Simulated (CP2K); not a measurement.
**Re2O7 (rhenium heptoxide) at GFN1-xTB**

What is the energy difference between two shapes of Re2O7 (rhenium heptoxide) at GFN1-xTB? 

Program for the calculation: CP2K 2026.2.

4 further runs of the same task are left out: 4 that didn't finish.

### Step 1. The system as given

Re2O7 has 9 atoms, charge 0, and is taken as a singlet. As SMILES, `[O]=[Re](=[O])(=[O])[O][Re](=[O])(=[O])=[O]`. The shape is that of a PBE0-D4/def2-TZVP optimisation.

Bond lengths: O1–Re2 1.690 Å, Re2–O3 1.691 Å, Re2–O4 1.690 Å, Re2–O5 1.867 Å, O5–Re6 1.867 Å, Re6–O7 1.690 Å, Re6–O8 1.691 Å, Re6–O9 1.690 Å. Some angles: O1–Re2–O3 109.0°, O1–Re2–O4 109.0°, O1–Re2–O5 109.9°, O3–Re2–O4 109.0°, O3–Re2–O5 109.9°, O4–Re2–O5 110.0°, Re2–O5–Re6 179.6°, O5–Re6–O7 109.9°, O5–Re6–O8 109.9°, O5–Re6–O9 109.9°.

### Step 2. Energy and forces at GFN1-xTB

molecule.pdb

```
HETATM    1 O    MOL A   1      -2.256  -1.837  -0.222  1.00  0.00           O
HETATM    2 Re   MOL A   1      -0.842  -1.333  -0.999  1.00  0.00          RE
HETATM    3 O    MOL A   1       0.194  -2.658  -1.172  1.00  0.00           O
HETATM    4 O    MOL A   1      -1.238  -0.741  -2.532  1.00  0.00           O
HETATM    5 O    MOL A   1      -0.006   0.002   0.003  1.00  0.00           O
HETATM    6 Re   MOL A   1       0.841   1.334   1.000  1.00  0.00          RE
HETATM    7 O    MOL A   1       2.428   1.538   0.457  1.00  0.00           O
HETATM    8 O    MOL A   1       0.009   2.796   0.832  1.00  0.00           O
HETATM    9 O    MOL A   1       0.869   0.900   2.633  1.00  0.00           O
END
```

job.inp

```
&GLOBAL
   PROJECT_NAME job
   RUN_TYPE ENERGY_FORCE
   PRINT_LEVEL MEDIUM
&END

&FORCE_EVAL
   METHOD QUICKSTEP
   &DFT
      CHARGE 0
      MULTIPLICITY 1
      &QS
         METHOD XTB
         EPS_DEFAULT 1.0E-10
         &XTB
            GFN_TYPE 1
            CHECK_ATOMIC_CHARGES F
         &END
      &END
      &POISSON
         PERIODIC NONE
         POISSON_SOLVER ANALYTIC
      &END
      &SCF
         SCF_GUESS ATOMIC
         EPS_SCF 1.0E-07
         MAX_SCF 40
         &OT ON
            MINIMIZER CG
            PRECONDITIONER FULL_SINGLE_INVERSE
         &END
         &OUTER_SCF
            EPS_SCF 1.0E-07
            MAX_SCF 10
         &END
      &END
      &PRINT
         &MOMENTS
            PERIODIC F
            REFERENCE COM
            MAX_MOMENT 1
         &END
         &MO_CUBES
            NLUMO 3
            NHOMO -1
            WRITE_CUBE F
         &END
         &HIRSHFELD OFF
         &END
      &END
   &END
   &SUBSYS
      &CELL
         ABC [angstrom] 14.7 15.5 15.2
         PERIODIC NONE
      &END
      &TOPOLOGY
         COORD_FILE_NAME molecule.pdb
         COORD_FILE_FORMAT PDB
         CONN_FILE_FORMAT OFF
         &CENTER_COORDINATES
         &END
      &END
   &END
   &PRINT
      &FORCES ON
      &END
   &END
&END
```

Launch:

```console
OMP_NUM_THREADS=1 cp2k.psmp -i job.inp > job.out 2>&1
```

The log of the run:

```text
CP2K| version string:                                       CP2K version 2026.2
 CP2K| Input file name                                                   job.inp

 GLOBAL| Basis set file name                                           BASIS_SET
 GLOBAL| Potential file name                                           POTENTIAL
 GLOBAL| Coordinate file name                                       molecule.pdb
 GLOBAL| Method name                                                        CP2K
 GLOBAL| Project name                                                        job
 GLOBAL| Run type                                                   ENERGY_FORCE
 GLOBAL| FFT library                                                       FFTW3
 GLOBAL| Diagonalization library                                       ScaLAPACK
 GLOBAL| Global print level                                               MEDIUM
 GLOBAL| Total number of message passing processes                             1
 GLOBAL| Number of threads for this process                                    1
 GLOBAL| CPU model name                                                  UNKNOWN

 CELL| Volume [angstrom^3]:                                          3463.320000
 CELL| Vector a [angstrom]:      14.700     0.000     0.000   |a| =    14.700000
 CELL| Vector b [angstrom]:       0.000    15.500     0.000   |b| =    15.500000
 CELL| Vector c [angstrom]:       0.000     0.000    15.200   |c| =    15.200000
 CELL| Angle (b,c), alpha [degree]:                                    90.000000
 CELL| Angle (a,c), beta  [degree]:                                    90.000000
 CELL| Angle (a,b), gamma [degree]:                                    90.000000
 CELL| Numerically orthorhombic:                                             YES
 CELL| Periodicity                                                          NONE

 xTB| Parameter file                                             xTB1_parameters
 xTB| Basis expansion STO-NG                                                   6
 xTB| Basis expansion STO-NG for Hydrogen                                      4
 xTB| Repulsive pair potential accuracy                               0.1000E-09
 xTB| Repulsive enhancement factor                                      0.000000
 xTB| Halogen interaction potential                                            T
 xTB| Halogen interaction potential cutoff radius                         20.000
 xTB| Nonbonded interactions                                                   F
 xTB| vdW potential type:                                              DFTD3(BJ)
 xTB| D3 Dispersion: Parameter                                         dftd3.dat
 xTB| Huckel constants ks kp kd                        1.850     2.250     2.000
 xTB| Huckel constants ksp k2sh                                  2.080     2.850
 xTB| Mataga-Nishimoto exponent                                            2.000
 xTB| Repulsion potential exponent                                         1.500
 xTB| Coordination number scaling kcn(s) kcn(p) kc     0.006    -0.003    -0.005
 xTB| Electronegativity scaling                                           -0.007
 xTB| Halogen potential scaling kxr kx2                          1.300     0.440
 xTB| SCC mixer:                                                       AUTO
 xTB| tblite accuracy:                                                 1.000E+00
 xTB| tblite SCC mixer damping:                                            0.400
 xTB| tblite SCC mixer iterations:                                           250
 xTB| tblite SCC mixer memory:                                               250
 xTB| tblite SCC mixer solver:                                         GVD
 xTB| tblite SCC mixer omega0:                                         1.000E-02
 xTB| tblite SCC mixer min weight:                                     1.000E+00
 xTB| tblite SCC mixer max weight:                                     1.000E+05
 xTB| tblite SCC mixer weight factor:                                  1.000E-02

 vdW POTENTIAL|                                                   Pair Potential
 vdW POTENTIAL|          DFT-D3 (Version 3.1)
 vdW POTENTIAL|          Potential Form: S. Grimme et al, JCP 132: 154104 (2010)
 vdW POTENTIAL|          BJ Damping: S. Grimme et al, JCC 32: 1456 (2011)
 vdW POTENTIAL|          Cutoff Radius [Bohr]:                             15.00
 vdW POTENTIAL|          s6 Scaling Factor:                               1.0000
 vdW POTENTIAL|          a1 Damping Factor:                               0.6300
 vdW POTENTIAL|          s8 Scaling Factor:                               2.4000
 vdW POTENTIAL|          a2 Damping Factor:                               5.0000
 vdW POTENTIAL|          Cutoff for CN calculation:                   0.1000E-05

 ATOMIC KIND INFORMATION

  1. Atomic kind: O                                     Number of atoms:       7

     Orbital Basis Set                                             Oxygen_STO-6G

       Number of orbital shell sets:                                           2
       Number of orbital shells:                                               2
       Number of primitive Cartesian functions:                               12
       Number of Cartesian basis functions:                                    4
       Number of spherical basis functions:                                    4
       Norm type:                                                              2

     AE Potential information for                                         Oxygen
       Gaussian exponent of the core charge distribution:               3.753049
       Electronic configuration (s p d ...):                       2   4   0   0

  2. Atomic kind: RE                                    Number of atoms:       2

     Orbital Basis Set                                            Rhenium_STO-6G

       Number of orbital shell sets:                                           3
       Number of orbital shells:                                               3
       Number of primitive Cartesian functions:                               18
       Number of Cartesian basis functions:                                   10
       Number of spherical basis functions:                                    9
       Norm type:                                                              2

     AE Potential information for                                        Rhenium
       Gaussian exponent of the core charge distribution:               1.220703
       Electronic configuration (s p d ...):                       2   0   5   0

 MOLECULE KIND INFORMATION

 All atoms are their own molecule, skipping detailed information

 TOTAL NUMBERS AND MAXIMUM NUMBERS

  Total number of            - Atomic kinds:                                   2
                             - Atoms:                                          9
                             - Shell sets:                                    20
                             - Shells:                                        20
                             - Primitive Cartesian functions:                120
                             - Cartesian basis functions:                     48
                             - Spherical basis functions:                     46

  Maximum angular momentum of the orbital basis functions:                     2

 MODULE QUICKSTEP: ATOMIC COORDINATES IN ANGSTROM

   Atom Kind Element         X             Y             Z       Z(eff)     Mass
      1    1 O     8      5.008000      5.844000      7.327500   6.0000  15.9994
      2    2 RE   75      6.422000      6.348000      6.550500   7.0000 186.2070
      3    1 O     8      7.458000      5.023000      6.377500   6.0000  15.9994
[... 5 lines of this table left out ...]
      9    1 O     8      8.133000      8.581000     10.182500   6.0000  15.9994

 SCF PARAMETERS         Density guess:                                    ATOMIC
                        --------------------------------------------------------
                        max_scf:                                              40
                        max_scf_history:                                       0
                        max_diis:                                              4
                        --------------------------------------------------------
                        eps_scf:                                        1.00E-07
                        eps_scf_history:                                0.00E+00
                        eps_diis:                                       0.00E+00
                        eps_eigval:                                     1.00E-05
                        --------------------------------------------------------
                        level_shift [a.u.]:                             0.000000
                        --------------------------------------------------------
                        Outer loop SCF in use
                        No variables optimised in outer loop
                        eps_scf                                         1.00E-07
                        max_scf                                               10
                        No outer loop optimization
                        step_size                                       5.00E-01

 PW_GRID| Information for grid number                                          1
 PW_GRID| Cutoff [a.u.]                                                      1.0
 PW_GRID| spherical cutoff:                                                   NO
 PW_GRID|   Bounds   1             -7       7                Points:          15
 PW_GRID|   Bounds   2             -7       7                Points:          15
 PW_GRID|   Bounds   3             -7       7                Points:          15
 PW_GRID| Volume element (a.u.^3)   6.925         Volume (a.u.^3)     23371.6421
 PW_GRID| Grid span                                                    FULLSPACE

 POISSON| Solver                                                        ANALYTIC
 POISSON| Periodicity                                                       NONE

 Extrapolation method: initial_guess

 Number of electrons:                                                         56
 Number of occupied orbitals:                                                 28
 Number of molecular orbitals:                                                28

 Number of orbital functions:                                                 46
 Number of independent orbital functions:                                     46

 SCF WAVEFUNCTION OPTIMIZATION

  ----------------------------------- OT ---------------------------------------
  Minimizer      : CG                  : conjugate gradient
  Preconditioner : FULL_SINGLE_INVERSE : inversion of
                                         H + eS - 2*(Sc)(c^T*H*c+const)(Sc)^T
  Precond_solver : DEFAULT
  Line search    : 2PNT                : 2 energies, one gradient
  stepsize       :    0.08000000                  energy_gap     :    0.08000000
  eps_taylor     :   0.10000E-15                  max_taylor     :             4
  ----------------------------------- OT ---------------------------------------

  Step     Update method      Time    Convergence         Total energy    Change
  ------------------------------------------------------------------------------
     1 OT CG       0.80E-01    0.0     0.56837553       -27.3578933645 -2.74E+01
     - OT LS       0.44E-01    0.0                      -30.0808396227
     2 OT CG       0.44E-01    0.0     0.12191074       -36.8900209443 -9.53E+00
[... 57 lines of this table left out ...]
    31 OT CG       0.59E-01    0.0     0.00000006       -37.2746953483 -1.14E-12

  *** SCF run converged in    31 steps ***

  Core Hamiltonian energy:                                    -37.87691388881652
  Repulsive potential energy:                                   0.14443111458568
  Electronic energy:                                            0.41607330307575
  DFTB3 3rd order energy:                                       0.04598833610985
  Dispersion energy:                                           -0.00427421329717
  Correction for halogen bonding:                               0.00000000000000

  Total energy:                                               -37.27469534834242

  outer SCF iter =    1 RMS gradient =   0.61E-07 energy =        -37.2746953483
  outer SCF loop converged in   1 iterations or   61 steps

 MULLIKEN POPULATION ANALYSIS

  # Atom   Element   Kind        Atomic population                    Net charge
       1     O          1                 6.362725                     -0.362725
       3     O          1                 6.362802                     -0.362802
       4     O          1                 6.362716                     -0.362716
[... 5 lines of this table left out ...]
       6     RE         2                 5.680609                      1.319391
 # Total charge                          56.000000                      0.000000

 TB_DIPOLE| Dipole type                                             non-periodic
 TB_DIPOLE| Ref. Point [Bohr]      13.72624422      14.51571284      14.26715144
 TB_DIPOLE| Moment [a.u.]          -0.00162231       0.00199985       0.00248380
 TB_DIPOLE| Moment [Debye]         -0.00412351       0.00508312       0.00631318
 TB_DIPOLE| Derivative [a.u.]       0.00000000       0.00000000       0.00000000

 -------------------------------------------------------------------------------
 ----                             MULTIGRID INFO                            ----
 -------------------------------------------------------------------------------
 total grid count     :           930              cutoff [a.u.]            1.00

 PW_GRID| Information for grid number                                          2
 PW_GRID| Cutoff [a.u.]                                                      1.0
 PW_GRID| spherical cutoff:                                                   NO
 PW_GRID|   Bounds   1             -7       7                Points:          15
 PW_GRID|   Bounds   2             -7       7                Points:          15
 PW_GRID|   Bounds   3             -7       7                Points:          15
 PW_GRID| Volume element (a.u.^3)   6.925         Volume (a.u.^3)     23371.6421
 PW_GRID| Grid span                                                    FULLSPACE

 POISSON| Solver                                                        ANALYTIC
 POISSON| Periodicity                                                       NONE

  Eigenvalues of the occupied subspace spin            1
 ---------------------------------------------
      -0.93263334     -0.90024822     -0.87454785     -0.85179166
      -0.85173149     -0.85146421     -0.85141527     -0.72476084
      -0.70662049     -0.70660185     -0.69174891     -0.69170005
      -0.69156516     -0.69153049     -0.68863560     -0.67715500
      -0.67279286     -0.67274635     -0.65737748     -0.64580961
      -0.64388665     -0.64386466     -0.62806502     -0.62804579
      -0.62452818     -0.62450038     -0.61556479     -0.61550822
 Fermi Energy [eV] :  -16.748831

 ENERGY| Total FORCE_EVAL ( QS ) energy [hartree]            -37.274695348342661

 FORCES| Atomic forces [hartree/bohr]
 FORCES|   Atom     x               y               z               |f|
 FORCES|      1  2.55492798E-02  8.61365614E-03 -1.46868106E-02   3.07028203E-02
 FORCES|      2  1.27682081E-03  1.39252505E-03  1.13262279E-03   2.20277819E-03
 FORCES|      3 -1.96444430E-02  2.39780342E-02  2.78523287E-03   3.11224644E-02
[... 6 lines of this table left out ...]
 FORCES| Sum    -1.28206907E-16 -5.20417043E-18 -2.42861287E-17
 FORCES| Total atomic force                                       1.30590621E-16

 MEMORY| Estimated peak process memory [MiB]                                 152

 -------------------------------------------------------------------------------
 ----                             MULTIGRID INFO                            ----
 -------------------------------------------------------------------------------
 total grid count     :          6166              cutoff [a.u.]            1.00

 -------------------------------------------------------------------------------
 -                                                                             -
 -                                T I M I N G                                  -
 -                                                                             -
 -------------------------------------------------------------------------------
 SUBROUTINE                       CALLS  ASD         SELF TIME        TOTAL TIME
                                MAXIMUM       AVERAGE  MAXIMUM  AVERAGE  MAXIMUM
 CP2K                                 1  1.0    0.007    0.007    0.678    0.678
 qs_forces                            1  2.0    0.000    0.000    0.557    0.557
 qs_energies                          1  3.0    0.000    0.000    0.554    0.554
 scf_env_do_scf                       1  4.0    0.000    0.000    0.540    0.540
 scf_env_do_scf_inner_loop           61  5.0    0.004    0.004    0.521    0.521
 qs_scf_new_mos                      61  6.0    0.000    0.000    0.482    0.482
 qs_scf_loop_do_ot                   61  7.0    0.000    0.000    0.481    0.481
 ot_scf_mini                         61  8.0    0.001    0.001    0.452    0.452
 dbcsr_multiply_generic             900 10.8    0.025    0.025    0.383    0.383
 ot_mini                             61  9.0    0.000    0.000    0.194    0.194
 qs_ot_get_p                         62  9.0    0.000    0.000    0.180    0.180
 qs_ot_get_derivative                31 10.0    0.000    0.000    0.172    0.172
 make_m2s                          1800 11.8    0.012    0.012    0.153    0.153
 qs_ot_get_derivative_diag           30 11.0    0.001    0.001    0.131    0.131
 multiply_cannon                    900 11.8    0.062    0.062    0.113    0.113
 -------------------------------------------------------------------------------

 -------------------------------------------------------------------------------
```

Wall time 1.1 s (1 thread of Arm Neoverse N1, shared host); peak memory 0.15 GiB.

(Continued in part 2 of 2.)
